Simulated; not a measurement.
# SnTe3: further runs on a relaxed guess

This session takes a relaxed cell of SnTe3 and sets out to see whether it has a gap, which orbitals make up the states near it and how charge is shared, tighten the relaxation, compute its phonons and get its elastic tensor.

Program: an electronic-structure code. Level of theory: DFT PBE, scalar-relativistic, plane waves, PAW. These are calculated values, not measurements.

3 further runs of the same task are left out: 1 that didn't finish, 2 set aside as unsound or not needed. Runs told in other sessions of the task aren't counted.

## 1. The starting structure

It takes space group P-62m (No. 189, hexagonal). The conventional cell has a = 6.041 Å, b = 6.041 Å, c = 4.302 Å, α = 90.00°, β = 90.00°, γ = 120.00°. Sn (site symmetry -62m) has 6 Te at 3.25 Å in its first shell of neighbours. Around Te (site symmetry m2m) lie 4 Te at 3.19 Å and 2 Sn at 3.25 Å.

As a file:

```xyz
4
Lattice="6.0411 0.0000 0.0000 -3.0205 5.2317 0.0000 0.0000 0.0000 4.3022" Properties=species:S:1:pos:R:3 pbc="T T T"
Sn    0.0000    0.0000    2.1511
Te    3.6104    0.0000    0.0000
Te   -1.8052    3.1267    0.0000
Te    1.2153    2.1050    0.0000
```

The cell was relaxed beforehand at this level, from a generated guess; it is a trial structure. At a tolerance of 0.05 Å it has space group P-62m (No. 189); it has 33.99 Å³/atom, an uncorrected energy of +0.05 eV/atom over the elements.

## 2. Bands, states and charges

input.yaml reads:

```yaml
crystal:
  lattice:
    - [6.0410829792, 0.0, 0.0]
    - [-3.0205414896, 5.2317313264, 0.0]
    - [0.0, 0.0, 4.3021773323]
  atoms:
    - { symbol: Sn, position: [0.0, 0.0, 0.5] }
    - { symbol: Te, position: [0.5976468049, 0.0, 0.0] }
    - { symbol: Te, position: [0.0, 0.5976468049, 0.0] }
    - { symbol: Te, position: [0.4023531951, 0.4023531951, 0.0] }
basis:
  ecutwfc: 420
kpoints:
  mp_grid: { grid: [12, 12, 10] }
  band_path:
    path:
      - [[0.0, 0.0, 0.0], [0.5, 0.0, 0.0], [0.33333333, 0.33333333, 0.0], [0.0, 0.0, 0.0], [0.0, 0.0, 0.5], [0.5, 0.0, 0.5], [0.33333333, 0.33333333, 0.5], [0.0, 0.0, 0.5]]
      - [[0.5, 0.0, 0.5], [0.5, 0.0, 0.0]]
      - [[0.33333333, 0.33333333, 0.5], [0.33333333, 0.33333333, 0.0]]
    npoints: 14
hamiltonian:
  xc: pbe
scf:
  occupations: { method: gaussian, width: 0.1 }
  n_extra_bands: 10
output:
  forces: true
  stress: true
  eigenvalues: true
  populations: true
  dos: { projected: true, de: 0.02, nscf_kmesh: { grid: [15, 15, 12] } }
  bader: true
  write_density: true
  write_potential: true
  elf: true
  volumetric_format: npy
```

Run with:

```console
dft run input.yaml --threads 1 --pin off --max-ram 2560MiB --backend cpu --events-out ev --progress --plain --runs-dir out
```

Standard output:

```text
Warning: RAYON_NUM_THREADS=1 ignored (pool sized by the plan → 1); use --threads N
scf.n_extra_bands = 10 over 31 filled bands (N_el = 62.0): the run solves 41 bands
Engine: dft, x86_64-unknown-linux-gnu
Pseudopotentials: kind: paw
Pseudopotential: Sn, paw, valence charge 14, recommended cutoff 420 eV (normal), Sn.paw
Pseudopotential: Te, paw, valence charge 16, recommended cutoff 420 eV (normal), Te.paw
Functional definition: PBE
  parameter kappa = 0.804
  parameter beta = 0.06672455060314922
  exchange = pbe_x(kappa = kappa, mu = beta*pi^2/3)
  correlation = pbe_c(beta = beta)
Crystal: 4 atoms, lattice volume = 135.972 Å³
Basis set: ecut = 420 eV, 2685 PW (Γ), exchange–correlation on 90×90×60 points (8 copies of the dense FFT grid, shifted against one another)
Bands: 41, of which v1, the nominal top of the filled ones, is band 31 counted from 1 (30 counted from 0)
Symmetry: 12 space group operations
Space group: P-62m (ITA 189), of the structure as read, at distance tolerance 5.1e-5 Å
k-points: 114 of 1440 (time reversal used)
Non-local potential: Sn, projectors of the file, l = 0: 2, l = 1: 2, l = 2: 2, l = 3: 2
Non-local potential: Te, projectors of the file, l = 0: 2, l = 1: 2, l = 2: 2, l = 3: 2
PAW form: soft (Blöchl's): semilocal exchange-correlation on the pseudo side does not see the compensation charge
PAW one-centre angular grid: Sn, 590 points (default); XC on 64 Gauss nodes
PAW one-centre angular grid: Te, 590 points (default); XC on 64 Gauss nodes
Initial density: superposition of atomic densities (neutral atoms: chi_scale 0, normalization atom), corrected by the library's trained network
Initial wavefunctions: pseudopotential atomic-orbital guess
Functional: x = pbe(κ = 0.804, μ = 0.2195149727645171), c = pbe(β = 0.06672455060314922)
SCF iter   1: F=—  HF=-26963.887868 eV  |F-HF|=—  |Δ(HF+E_count)|=         —  Δρ=1.91e-3  dr2=6.30e-3  ethr=1.77e-3  ⟨swp⟩=9.5  Hψ=22767  notcnv=0  defer=81
preconditioner: auto → LDOS  [metal: Δε(μ)=0.002 eV  Ē_g=9.511 eV  σ=0.100 eV  W_gap=0.01  n_scr=26 (ndim 8)  ℏωp=14.9 eV  f_vac=0.047  D(μ)=2.80/eV (n_scr^D=20)  β→1.0]
SCF iter   2: F=—  HF=-26963.887082 eV  |F-HF|=—  |Δ(HF+E_count)|=   7.86e-4  Δρ=8.94e-4  dr2=9.96e-4  ethr=1.02e-5  ⟨swp⟩=2.3  Hψ=9213  notcnv=0  defer=118
SCF iter   3: F=—  HF=-26963.886799 eV  |F-HF|=—  |Δ(HF+E_count)|=   2.84e-4  Δρ=1.90e-4  dr2=3.48e-5  ethr=1.61e-6  ⟨swp⟩=2.1  Hψ=7678  notcnv=0  defer=118
SCF iter   4: F=—  HF=-26963.886796 eV  |F-HF|=—  |Δ(HF+E_count)|=   2.49e-6  Δρ=6.36e-5  dr2=5.45e-6  ethr=5.62e-8  ⟨swp⟩=2.0  Hψ=7711  notcnv=0  defer=118
SCF iter   5: F=—  HF=-26963.886795 eV  |F-HF|=—  |Δ(HF+E_count)|=   8.63e-7  Δρ=1.75e-5  dr2=3.61e-7  ethr=8.78e-9  ⟨swp⟩=2.0  Hψ=7691  notcnv=0  defer=118
SCF iter   6: F=-26963.886795 eV  HF=-26963.886795 eV  |F-HF|=2.95e-9  |Δ(HF+E_count)|=   1.39e-9  Δρ=4.71e-6  dr2=2.12e-8  ethr=1.61e-10  ⟨swp⟩=15.5  Hψ=35163  notcnv=0
SCF 1 converged in 6 iterations: F = -26963.886795 eV  dr2 = 2.12e-8
NSCF: frozen V_eff on 129 k-points
NSCF: frozen V_eff on 189 k-points
SCF converged after 6 iterations
Free energy (F): -26963.886795 eV
Harris-Foulkes:  -26963.886795 eV  (|F-HF|=2.95e-9)
Internal energy: -26963.872561 eV  (E = F + TS)
E sigma→0 (E₀):  -26963.879678 eV
Entropy (-TS):   -0.014234 eV (-3.559 meV/atom)
Fermi energy:    8.403589 eV
--- Per-component energies (eV) ---
  E_band       = -918.832093
  E_kinetic    = 724.488775
  E_local      = -4933.417413  (includes V_loc(G=0)·N_el)
  E_nonlocal   = -964.222783
  E_hartree    = 3075.112399
  E_xc         = -754.786347
  E_vxc        = -407.065071  (∫ρ·V_xc dr)
  E_paw        = -18119.366733  (= ΣΔE_a)
  E_vpaw       = -1488.831007  (= ΣTr[D̂ρ^β])
  E_aug_tail   = -0.000562  (compensation charges beyond the density's cutoff)
  E_ewald      = -5991.679896
  E_smearing   = -0.014234  (= −TS)
  E_closure    = 0.000000  (closes the sum)
  Σ components = -26963.886795   (vs F -26963.886795, Δ=0.00e0)
--- Forces (eV/Å), atoms counted from 1 ---
  atom   1  Sn    -0.00000000     0.00000000    -0.00000000
  atom   2  Te    -0.00018920     0.00000000     0.00000000
  atom   3  Te     0.00009460    -0.00016385    -0.00000000
  atom   4  Te     0.00009460     0.00016385     0.00000000
  max |Σ_I F_I| component: 5.57e-17 eV/Å
--- Stress (GPa, compression-positive) ---
        0.001759       0.000000       0.000000
        0.000000       0.001759      -0.000000
        0.000000      -0.000000      -0.008670
  P = ⅓ Tr σ = -0.0017 GPa (-0.017 kbar)
--- Band table (eV; the first three rows and the last of 114) ---
  k-point 0: bands = ["-28.6531", "-28.6531", "-28.6475", "-28.6249", "-28.6249", "-28.6155", "-28.5472", "-28.5315", "-28.5315", "-28.4727", "-28.4727", "-28.4684", "-28.4660", "-28.4470", "-28.4470", "-13.3183", "-13.3183", "-13.2843", "-13.2843", "-13.2784", "-4.5366", "-1.5821", "-1.5821", "1.7055", "3.2480", "4.0726", "4.0726", "5.6455", "8.4614", "8.4614", "8.6452", "10.5848", "10.5848", "11.1582", "11.5291", "11.5291", "12.5547", "15.2158", "15.2158", "15.2383", "15.2383"]
  k-point 1: bands = ["-28.6531", "-28.6531", "-28.6475", "-28.6248", "-28.6248", "-28.6155", "-28.5472", "-28.5315", "-28.5315", "-28.4727", "-28.4727", "-28.4684", "-28.4659", "-28.4469", "-28.4469", "-13.3183", "-13.3183", "-13.2849", "-13.2849", "-13.2771", "-4.5046", "-1.5587", "-1.5587", "1.6675", "3.2687", "4.1225", "4.1225", "5.4364", "8.1457", "8.1457", "8.6629", "10.6008", "10.6008", "11.0567", "11.4348", "11.4348", "12.9436", "14.5695", "15.0445", "15.0445", "15.9198"]
  k-point 2: bands = ["-28.6531", "-28.6531", "-28.6475", "-28.6248", "-28.6248", "-28.6155", "-28.5473", "-28.5315", "-28.5315", "-28.4727", "-28.4727", "-28.4685", "-28.4656", "-28.4466", "-28.4466", "-13.3180", "-13.3180", "-13.2864", "-13.2864", "-13.2739", "-4.4174", "-1.4959", "-1.4959", "1.5389", "3.3241", "4.2639", "4.2639", "5.1086", "7.4867", "7.4867", "8.2201", "10.4171", "10.4171", "11.2562", "11.2562", "11.5174", "13.5744", "13.6236", "15.6134", "15.6134", "16.6221"]
  k-point 113: bands = ["-28.6611", "-28.6611", "-28.6392", "-28.6381", "-28.6089", "-28.6089", "-28.5397", "-28.5397", "-28.5310", "-28.4738", "-28.4706", "-28.4706", "-28.4556", "-28.4556", "-28.4465", "-13.3173", "-13.3173", "-13.2907", "-13.2907", "-13.2654", "-2.9639", "-2.9639", "-1.8831", "1.4052", "4.5787", "4.6782", "4.6782", "5.0910", "5.0910", "8.0238", "9.1044", "9.1044", "9.3045", "10.5878", "10.5878", "11.4122", "14.2837", "14.2837", "14.5111", "14.5111", "16.3080"]
--- Löwdin populations: 4 sites ---
  site symbol       q [e]
     0     Sn     13.8222
     1     Te     16.0024
     2     Te     16.0024
     3     Te     16.0024
  spilling = 0.002750 (of n_electrons = 62.000000)
--- Bader charges: 4 sites ---
  site symbol  charge [e]  shift [e]
     0     Sn      0.6664     0.0000
     1     Te     -0.2221     0.0000
     2     Te     -0.2221     0.0000
     3     Te     -0.2221     0.0000
  estimated error of the sums over rays = 2.1e-4 e
```

Wall time 92 s (1 thread of Intel Xeon 6975P-C (Granite Rapids), shared host); peak memory 0.94 GiB.

Per atom:

| atom | Löwdin electrons | Bader charge (e) | Bader volume (Å³) |
| --- | --- | --- | --- |
| Sn1 | 13.82 | +0.67 | 27.6 |
| Te2 | 16.00 | -0.22 | 36.1 |
| Te3 | 16.00 | -0.22 | 36.1 |
| Te4 | 16.00 | -0.22 | 36.1 |

The Löwdin counts miss 0.17 of the 62 electrons, which the atomic orbitals do not span, so they are no charges.

From bands.tsv, the levels nearest the Fermi level at the path's corners, in eV from the Fermi level:

| point | band 28 | band 29 | band 30 | band 31 | band 32 | band 33 | band 34 | band 35 |
| --- | --- | --- | --- | --- | --- | --- | --- | --- |
| Γ | -2.76 | 0.06 | 0.06 | 0.24 | 2.18 | 2.18 | 2.75 | 3.13 |
| M | -1.61 | -1.54 | -0.41 | -0.34 | -0.14 | -0.12 | 2.47 | 2.76 |
| K | -1.22 | -1.22 | -1.20 | -0.20 | -0.20 | 0.68 | 1.98 | 1.98 |
| Γ | -2.76 | 0.06 | 0.06 | 0.24 | 2.18 | 2.18 | 2.75 | 3.13 |
| A | -3.01 | -2.25 | -2.25 | -2.18 | 0.95 | 0.95 | 2.88 | 2.88 |
| L | -2.22 | -2.21 | -1.15 | -1.05 | -0.17 | 1.77 | 1.98 | 3.05 |
| H | -3.31 | -3.31 | -0.38 | 0.70 | 0.70 | 0.90 | 2.18 | 2.18 |
| A | -3.01 | -2.25 | -2.25 | -2.18 | 0.95 | 0.95 | 2.88 | 2.88 |
| L | -2.22 | -2.21 | -1.15 | -1.05 | -0.17 | 1.77 | 1.98 | 3.05 |
| M | -1.61 | -1.54 | -0.41 | -0.34 | -0.14 | -0.12 | 2.47 | 2.76 |
| H | -3.31 | -3.31 | -0.38 | 0.70 | 0.70 | 0.90 | 2.18 | 2.18 |
| K | -1.22 | -1.22 | -1.20 | -0.20 | -0.20 | 0.68 | 1.98 | 1.98 |

States per cell in windows of 1 eV, from dos.tsv and pdos.tsv (zero at the Fermi level):

| from | to | total | Sn 5s | Sn 5p | Te 5p |
| --- | --- | --- | --- | --- | --- |
| -8 | -7 | 0.69 | 0.49 | 0.00 | 0.17 |
| -7 | -6 | 1.31 | 0.83 | 0.00 | 0.33 |
| -6 | -5 | 0.21 | 0.00 | 0.01 | 0.19 |
| -5 | -4 | 2.22 | 0.06 | 0.23 | 1.84 |
| -4 | -3 | 2.56 | 0.07 | 0.43 | 1.96 |
| -3 | -2 | 3.29 | 0.08 | 0.48 | 2.59 |
| -2 | -1 | 3.03 | 0.08 | 0.32 | 2.48 |
| -1 | 0 | 2.71 | 0.13 | 0.18 | 2.27 |
| 0 | 1 | 2.11 | 0.07 | 0.34 | 1.52 |
| 1 | 2 | 2.27 | 0.02 | 0.73 | 1.31 |
| 2 | 3 | 3.66 | 0.01 | 1.75 | 1.52 |
| 3 | 4 | 1.61 | 0.00 | 0.76 | 0.67 |
| 4 | 5 | 1.01 | 0.00 | 0.14 | 0.24 |
| 5 | 6 | 2.82 | 0.00 | 0.08 | 0.10 |

Below -8 eV lie 46 or so more states.

Density in a lattice plane of the grid's cell (edges 6.04 and 4.30 Å, at 0.000 of the third edge), which holds Sn and Te.

Ten even steps from '0' (0.02 e/Å³) to '9' (16.86 e/Å³):
```
000000000000146631000000
000000000000012110000000
000000000000000000000000
000000000000000000000000
110000000000000000000001
642000000000000000000024
973000000000000000000037
642000000000000000000024
110000000000000000000001
000000000000000000000000
000000000000000000000000
000000000000012110000000
000000000000146631000000
000000000000269951000000
```
Columns run along the first of these edges and rows up along the second, over one cell in 24 and 14 even steps from the bottom left corner. Atoms in the plane (fractional): Sn at (0.00, 0.50), Te at (0.60, 0.00).

ELF in the same plane.

Ten even steps from ' ' (0.00) to '@' (0.72):
```
........      ..==####**==..    ::++##%%**--::..
----::::....  ..--**%%##**++--==++##%%%%**==----
======--::......::++%%@@%%%%####%%@@@@##++======
==========::..  ..--**@@@@@@@@@@@@@@##**++======
::--======--::    ..--++##%%%%%%##**++========--
    ::======--..      ..::------------======::  
    ..==++==--..              ....::--======..  
    ::======--..      ..::------------======::  
::--======--::    ..--++##%%%%%%##**++========--
==========::..  ..--**@@@@@@@@@@@@@@##**++======
======--::......::++%%@@%%%%####%%@@@@##++======
----::::....  ..--**%%##**++--==++##%%%%**==----
........      ..==####**==..    ::++##%%**--::..
..    ..    ....==####**--  ::::..==**##**==..  
```
Columns run along the first of these edges and rows up along the second, over one cell in 24 and 14 even steps from the bottom left corner. Atoms in the plane (fractional): Sn at (0.00, 0.50), Te at (0.60, 0.00).

Both are smooth fields of the valence electrons: close to the nuclei they are not physical.

The highest ELF values outside the cores: 0.75 beside Te, off the lines to its neighbours, 1.4 Å from Te; 0.57 on the Te–Te line, 1.3 Å from Te.

## 3. Variant: basis.precision f64, xc r2scan, eigensolver.kind davidson, ecutwfc left out

input.yaml reads:

```yaml
crystal:
  lattice:
    - [6.0410829792, 0.0, 0.0]
    - [-3.0205414896, 5.2317313264, 0.0]
    - [0.0, 0.0, 4.3021773323]
  atoms:
    - { symbol: Sn, position: [0.0, 0.0, 0.5] }
    - { symbol: Te, position: [0.5976468049, 0.0, 0.0] }
    - { symbol: Te, position: [0.0, 0.5976468049, 0.0] }
    - { symbol: Te, position: [0.4023531951, 0.4023531951, 0.0] }
basis:
  precision: f64
kpoints:
  mp_grid: { grid: [12, 12, 10] }
hamiltonian:
  xc: r2scan
scf:
  occupations: { method: gaussian, width: 0.1 }
  eigensolver: { kind: davidson }
output:
  forces: true
  eigenvalues: true
  stress: true
```

Run with:

```console
dft run input.yaml --threads 1 --pin off --max-ram 2560MiB --backend cpu --events-out ev --progress --plain --runs-dir out
```

Standard output, cut to the lines that bear on the results:

```text
Warning: RAYON_NUM_THREADS=1 ignored (pool sized by the plan → 1); use --threads N
[...]
Pseudopotentials: kind: paw
Pseudopotential: Sn, paw, valence charge 14, recommended cutoff 500 eV (meta_gga), Sn.paw
Pseudopotential: Te, paw, valence charge 16, recommended cutoff 500 eV (meta_gga), Te.paw
Functional definition: r2SCAN
[...]
Crystal: 4 atoms, lattice volume = 135.972 Å³
[...]
--- Forces (eV/Å), atoms counted from 1 ---
  atom   1  Sn    -0.00000000     0.00000000    -0.00000000
  atom   2  Te     0.00686319     0.00000000     0.00000000
  atom   3  Te    -0.00343160     0.00594370    -0.00000000
  atom   4  Te    -0.00343160    -0.00594370     0.00000000
[...]
--- Stress (GPa, compression-positive) ---
       -0.589324       0.000000       0.000000
        0.000000      -0.589324      -0.000000
        0.000000      -0.000000      -0.623652
  P = ⅓ Tr σ = -0.6008 GPa (-6.008 kbar)
--- Band table (eV; the first three rows and the last of 114) ---
[...]
```

Run time: 66 s. Hardware: 1 thread of Intel Xeon 6975P-C (Granite Rapids), shared host; peak memory 0.89 GiB.

| run | ending | energy change | pressure (GPa) | gap (eV) | force (eV/Å) | cycles | time |
| --- | --- | --- | --- | --- | --- | --- | --- |
| step 2 | converged | - | 0.0 | 0.00 | 0.00 | 6 | 92 s |
| variant | converged | not comparable | -0.6 | 0.00 | 0.01 | 7 | 66 s |

After a change of functional the difference of the totals has no physical meaning; the pressure goes from 0.0 to -0.6 GPa. The cutoff changed too.

(Part 1 of 4 ends here.)
